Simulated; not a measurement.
# WS: energy against volume, part 4 of 4

Aim, for WS: follow energy and moments against volume.

DFT PBE+U, scalar-relativistic, plane waves, PAW. Earlier steps stand in the parts before.

**7. V/V0 = 1.18, start: large parallel starting moments**

Input file input.yaml:

```yaml
crystal:
  lattice:
    - [3.4242465133, 0.0, 0.0]
    - [0.0, 3.4242465133, 0.0]
    - [0.0, 0.0, 3.4242465133]
  atoms:
    - { symbol: W, position: [0.0, 0.0, 0.0], spin: 2.5 }
    - { symbol: S, position: [0.5, 0.5, 0.5] }
basis:
  ecutwfc: 420
kpoints:
  mp_grid: { grid: [12, 12, 12] }
hamiltonian:
  xc: pbe
  hubbard: { sites: [{ species: W, l: d, u_eff: 6.2 }] }
scf:
  occupations: { method: gaussian, width: 0.02 }
output:
  forces: true
  stress: true
  eigenvalues: true
  populations: true
magnetization:
  spin_polarized: true
```

Command:

```
dft run input.yaml --threads 1 --pin off --max-ram 2560MiB --backend cpu --events-out ev --progress --plain --runs-dir out
```

Standard output:

```text
Warning: RAYON_NUM_THREADS=1 ignored (pool sized by the plan → 1); use --threads N
W: projections on atomic orbitals take those of the free atom [Kr 4d10 4f14] 5s2 5p6 5d4 6s2, of charge +0.00 (hamiltonian.pseudopotentials.projection_atoms); the dataset's partial waves leave at most 6.5e-5 of an orbital's norm unspanned inside its sphere
S: projections on atomic orbitals take those of the free atom [Ne] 3s2 3p4, of charge +0.00 (hamiltonian.pseudopotentials.projection_atoms); the dataset's partial waves leave at most 1.6e-7 of an orbital's norm unspanned inside its sphere
Engine: dft, x86_64-unknown-linux-gnu
Pseudopotentials: kind: paw
Pseudopotential: W, paw, valence charge 14, recommended cutoff 420 eV (normal), W.paw
Pseudopotential: S, paw, valence charge 6, recommended cutoff 420 eV (normal), S.paw
Functional definition: PBE
  parameter kappa = 0.804
  parameter beta = 0.06672455060314922
  exchange = pbe_x(kappa = kappa, mu = beta*pi^2/3)
  correlation = pbe_c(beta = beta)
Crystal: 2 atoms, lattice volume = 40.151 Å³
Basis set: ecut = 420 eV, 751 PW (Γ), exchange–correlation on 48×48×48 points (8 copies of the dense FFT grid, shifted against one another)
Bands: 16, of which v1, the nominal top of the filled ones, is band 10 counted from 1 (9 counted from 0)
Symmetry: 48 space group operations
Space group: Pm-3m (ITA 221), of the structure as read, at distance tolerance 3.4e-5 Å
Magnetic group: BNS 221.92 (UNI 1594), of the structure as read, at distance tolerance 3.4e-5 Å
k-points: 84 of 1728
Non-local potential: W, projectors of the file, l = 0: 3, l = 1: 2, l = 2: 2, l = 3: 1
Non-local potential: S, projectors of the file, l = 0: 2, l = 1: 2, l = 2: 2
PAW form: soft (Blöchl's): semilocal exchange-correlation on the pseudo side does not see the compensation charge
PAW one-centre angular grid: W, 590 points (default); XC on 64 Gauss nodes
PAW one-centre angular grid: S, 110 points (default); XC on 64 Gauss nodes
Initial density: superposition of atomic densities (chi_scale 0.1, normalization cell)
Starting moments: Σ|m| = 2.5 μB on 1 of 2 sites
Initial wavefunctions: pseudopotential atomic-orbital guess
Functional: x = pbe(κ = 0.804, μ = 0.2195149727645171), c = pbe(β = 0.06672455060314922)
iter 1 solved again at ethr=2.92e-3 eV; its pass at ethr=3.10e-3 eV (dr2=5.84e-1 eV) is discarded
SCF iter   1: F=—  HF=-11278.352185 eV  |F-HF|=—  |Δ(HF+E_count)|=         —  Δρ=4.59e-2 (↑3.53e-2 ↓4.59e-2)  dr2=5.86e-1  dr2_m=5.57e-1  M=3.515 μB ∫|m|=3.649 μB  β_m=1.00  ethr=2.92e-3  ⟨swp⟩=1.0  Hψ=18505  notcnv=0
preconditioner: auto → none  [insulator: Δε(μ)=0.032 eV  Ē_g=9.188 eV  σ=0.020 eV  W_gap=0.71  n_scr=6 (ndim 8)  ℏωp=20.3 eV  f_vac=0.000  D(μ)=0.93/eV (n_scr^D=6)  ε∞_Penn≈5.9]
SCF iter   2: F=—  HF=-11279.404857 eV  |F-HF|=—  |Δ(HF+E_count)|=    1.05e0  Δρ=2.22e-2 (↑2.22e-2 ↓1.28e-2)  dr2=1.52e-1  dr2_m=8.87e-2  M=3.899 μB ∫|m|=4.392 μB  β_m=1.00  ethr=2.92e-3  ⟨swp⟩=2.5  Hψ=4988  notcnv=0
SCF iter   3: F=—  HF=-11279.826068 eV  |F-HF|=—  |Δ(HF+E_count)|=   4.21e-1  Δρ=1.02e-2 (↑1.02e-2 ↓6.34e-3)  dr2=8.42e-2  dr2_m=7.02e-3  M=3.978 μB ∫|m|=4.604 μB  β_m=1.00  ethr=7.59e-4  ⟨swp⟩=2.7  Hψ=5405  notcnv=0  defer=32
SCF iter   4: F=—  HF=-11280.061794 eV  |F-HF|=—  |Δ(HF+E_count)|=   2.36e-1  Δρ=9.81e-3 (↑9.81e-3 ↓4.31e-3)  dr2=1.43e-1  dr2_m=4.85e-3  M=3.990 μB ∫|m|=4.598 μB  β_m=0.30  ethr=4.21e-4  ⟨swp⟩=3.0  Hψ=6039  notcnv=0  defer=59
SCF iter   5: F=—  HF=-11280.112539 eV  |F-HF|=—  |Δ(HF+E_count)|=   5.07e-2  Δρ=1.87e-3 (↑1.87e-3 ↓1.61e-3)  dr2=4.65e-4  dr2_m=8.26e-4  M=3.994 μB ∫|m|=4.685 μB  β_m=1.00  ethr=4.21e-4  ⟨swp⟩=2.5  Hψ=5311  notcnv=0  defer=129
SCF iter   6: F=—  HF=-11280.170825 eV  |F-HF|=—  |Δ(HF+E_count)|=   5.83e-2  Δρ=1.58e-3 (↑1.58e-3 ↓5.36e-4)  dr2=1.18e-3  dr2_m=3.54e-4  M=3.997 μB ∫|m|=4.731 μB  β_m=1.00  ethr=2.32e-6  ⟨swp⟩=2.0  Hψ=4765  notcnv=0  defer=134
SCF iter   7: F=—  HF=-11280.201672 eV  |F-HF|=—  |Δ(HF+E_count)|=   3.08e-2  Δρ=1.13e-3 (↑1.13e-3 ↓3.02e-4)  dr2=1.18e-3  dr2_m=1.13e-4  M=4.000 μB ∫|m|=4.755 μB  β_m=1.00  ethr=2.32e-6  ⟨swp⟩=2.2  Hψ=3973  notcnv=0  defer=137
SCF iter   8: F=—  HF=-11280.217722 eV  |F-HF|=—  |Δ(HF+E_count)|=   1.60e-2  Δρ=2.25e-4 (↑1.61e-4 ↓2.25e-4)  dr2=7.07e-6  dr2_m=1.26e-5  M=4.000 μB ∫|m|=4.764 μB  β_m=0.30  ethr=2.32e-6  ⟨swp⟩=2.0  Hψ=5113  notcnv=0  defer=137
Mixer restart at iter 8: flushing history
spin-set hold released at iteration 8 (site moments contracting): the magnetisation degrees of freedom join the quasi-Newton model from the next iteration; the mixer history was flushed
SCF iter   9: F=—  HF=-11280.226243 eV  |F-HF|=—  |Δ(HF+E_count)|=   8.52e-3  Δρ=5.01e-4 (↑5.01e-4 ↓2.05e-4)  dr2=1.32e-4  dr2_m=3.87e-5  M=4.000 μB ∫|m|=4.773 μB  β_m=0.65  ethr=3.53e-8  ⟨swp⟩=2.1  Hψ=4429  notcnv=0  defer=136
SCF iter  10: F=—  HF=-11280.236201 eV  |F-HF|=—  |Δ(HF+E_count)|=   9.96e-3  Δρ=6.40e-4 (↑6.40e-4 ↓6.14e-4)  dr2=1.15e-3  dr2_m=1.55e-5  M=4.000 μB ∫|m|=4.790 μB  β_m=0.52  ethr=3.53e-8  ⟨swp⟩=3.4  Hψ=6671  notcnv=0  defer=136
SCF iter  11: F=—  HF=-11280.235876 eV  |F-HF|=—  |Δ(HF+E_count)|=   3.25e-4  Δρ=2.88e-4 (↑2.88e-4 ↓1.76e-4)  dr2=1.51e-5  dr2_m=1.83e-5  M=4.000 μB ∫|m|=4.797 μB  β_m=0.68  ethr=3.53e-8  ⟨swp⟩=3.0  Hψ=5796  notcnv=0  defer=136
SCF iter  12: F=—  HF=-11280.235903 eV  |F-HF|=—  |Δ(HF+E_count)|=   2.73e-5  Δρ=8.49e-5 (↑8.49e-5 ↓6.19e-5)  dr2=1.13e-6  dr2_m=1.87e-6  M=4.000 μB ∫|m|=4.799 μB  β_m=0.84  ethr=3.53e-8  ⟨swp⟩=2.5  Hψ=3893  notcnv=0  defer=136
iter 13 did not close the SCF: its close was put off for a magnetic moment that had not settled (scf_convergence_deferred on its scf_iter line)
SCF iter  13: F=-11280.235907 eV  HF=-11280.235907 eV  |F-HF|=5.04e-9  |Δ(HF+E_count)|=   3.54e-6  Δρ=1.20e-5 (↑1.20e-5 ↓5.55e-6)  dr2=3.95e-8  dr2_m=2.37e-8  M=4.000 μB ∫|m|=4.800 μB  β_m=0.83  ethr=5.00e-10  ⟨swp⟩=5.1  Hψ=12165  notcnv=0
SCF iter  14: F=-11280.235907 eV  HF=-11280.235907 eV  |F-HF|=7.86e-10  |Δ(HF+E_count)|=   2.86e-8  Δρ=3.40e-6 (↑1.85e-6 ↓3.40e-6)  dr2=3.08e-9  dr2_m=2.07e-9  M=4.000 μB ∫|m|=4.800 μB  ethr=1.97e-10  ⟨swp⟩=1.9  Hψ=8053  notcnv=0
SCF 1 converged in 14 iterations: F = -11280.235907 eV  dr2 = 3.08e-9
SCF converged after 14 iterations
Magnetization: 4.0000 μB (12.0000 up, 8.0000 down)
Absolute magnetization: 4.7990 μB (∫|ρ↑−ρ↓|, with the PAW one-centre terms)
Spin contamination: 0.3067 ħ² per cell (⟨S²⟩ above its minimum at these occupations)
Per-site moments (μB) at R_I (Å): [(3.4066813517591963, 1.2232623436019616), (-0.376218802023473, 1.2232623436019616)]
Free energy (F): -11280.235907 eV
Harris-Foulkes:  -11280.235907 eV  (|F-HF|=7.86e-10)
Internal energy: -11280.235830 eV  (E = F + TS)
E sigma→0 (E₀):  -11280.235869 eV
Entropy (-TS):   -0.000077 eV (-0.038 meV/atom)
Fermi energy:    12.297187 eV
--- Per-component energies (eV) ---
  E_band       = -190.295185
  E_kinetic    = 557.906729
  E_local      = -1045.881275  (includes V_loc(G=0)·N_el)
  E_nonlocal   = 34.886811
  E_hartree    = 364.991384
  E_xc         = -361.788713
  E_vxc        = -323.369615  (∫ρ·V_xc dr)
  E_hubbard    = 2.115846  (on-site DFT+U / exact-exchange correction)
  E_vhub       = -10.540191  (the Hubbard potential's part of the band-sum identity)
  E_paw        = -9165.149992  (= ΣΔE_a)
  E_vpaw       = -133.279805  (= ΣTr[D̂ρ^β])
  E_aug_tail   = -0.000066  (compensation charges beyond the density's cutoff)
  E_ewald      = -1667.316554
  E_smearing   = -0.000077  (= −TS)
  E_closure    = 0.000000  (closes the sum)
  Σ components = -11280.235907   (vs F -11280.235907, Δ=0.00e0)
--- Forces (eV/Å), atoms counted from 1 ---
  atom   1  W     -0.00000000     0.00000000     0.00000000
  atom   2  S      0.00000000     0.00000000     0.00000000
  max |Σ_I F_I| component: 4.96e-30 eV/Å
--- Stress (GPa, compression-positive) ---
       -0.980758       0.000000       0.000000
        0.000000      -0.980758       0.000000
        0.000000       0.000000      -0.980758
  P = ⅓ Tr σ = -0.9808 GPa (-9.808 kbar)
--- Band table (eV; the first three rows and the last of 168) ---
  k-point 0 ↑: bands = ["-61.7640", "-26.2955", "-26.2955", "-26.2955", "-2.0364", "6.2618", "6.2618", "10.2369", "10.2369", "10.2369", "10.3707", "10.3707", "10.3707", "11.0105", "20.8405", "20.8405"]
  k-point 1 ↑: bands = ["-61.7639", "-26.3031", "-26.2950", "-26.2950", "-1.9738", "6.2564", "6.2965", "9.5391", "9.6221", "9.6221", "10.3868", "11.0223", "11.0223", "11.8305", "20.5758", "20.9839"]
  k-point 2 ↑: bands = ["-61.7639", "-26.3230", "-26.2936", "-26.2936", "-1.7941", "6.0776", "6.3936", "9.0046", "9.0139", "9.0139", "10.4311", "11.7432", "11.7432", "12.8802", "19.9356", "21.2349"]
  k-point 83 ↓: bands = ["-60.1701", "-24.2100", "-24.2100", "-24.2100", "-0.1221", "7.6344", "7.6344", "7.6344", "15.7991", "15.7991", "15.7991", "18.9320", "18.9320", "18.9320", "19.4589", "19.7830"]
Occupation matrices written to <dir>
--- Löwdin populations: 2 sites ---
  site symbol       q [e]    m [muB]
     0      W     13.3679     4.4208
     1      S      6.4890    -0.5172
  spilling = 0.007154 (of n_electrons = 20.000000)
```

It took 23 s on 1 thread of AMD EPYC (Zen 3), shared host; peak memory 0.43 GiB.

Result: -5640.1179 eV/atom at zero smearing, pressure -0.98 GPa and no gap on the mesh. Site moments in spheres: W +3.41, S -0.38 μB; cell moment 4.00 μB. The log warns that the count of filled bands differs between k-points.

**8. What the volume changes**

The cell is scaled evenly at fixed fractional positions; V0 is the volume of the base cell. Start: large parallel starting moments. Site moments are spin moments in atom-centred spheres that scale with the neighbour distance.

```csv
V/V0,energy above the lowest (meV/atom),pressure (GPa),cell moment (μB),site moments (μB)
0.80,494,19.7,1.56,"W +1.26, S -0.17"
0.86,408,7.1,1.84,"W +1.53, S -0.21"
1.00,135,17.4,3.94,"W +3.12, S -0.22"
1.04,72.6,12.2,3.98,"W +3.20, S -0.25"
1.10,17.5,5.5,3.99,"W +3.29, S -0.31"
1.18,0.00,-1.0,4.00,"W +3.41, S -0.38"
```

Stopped at the time limit and not shown: V/V0 = 0.96.

**9. What came out**

What follows sums up all 4 parts.

| quantity | value |
| --- | --- |
| lowest point, start “large parallel starting moments” | V/V0 = 1.18 |

**Reading.** The pressure passes through zero near V/V0 = 1.168, about 19.87 Å³/atom. The magnetic state reached may not be the lowest one. The runs treat W without spin-orbit coupling.
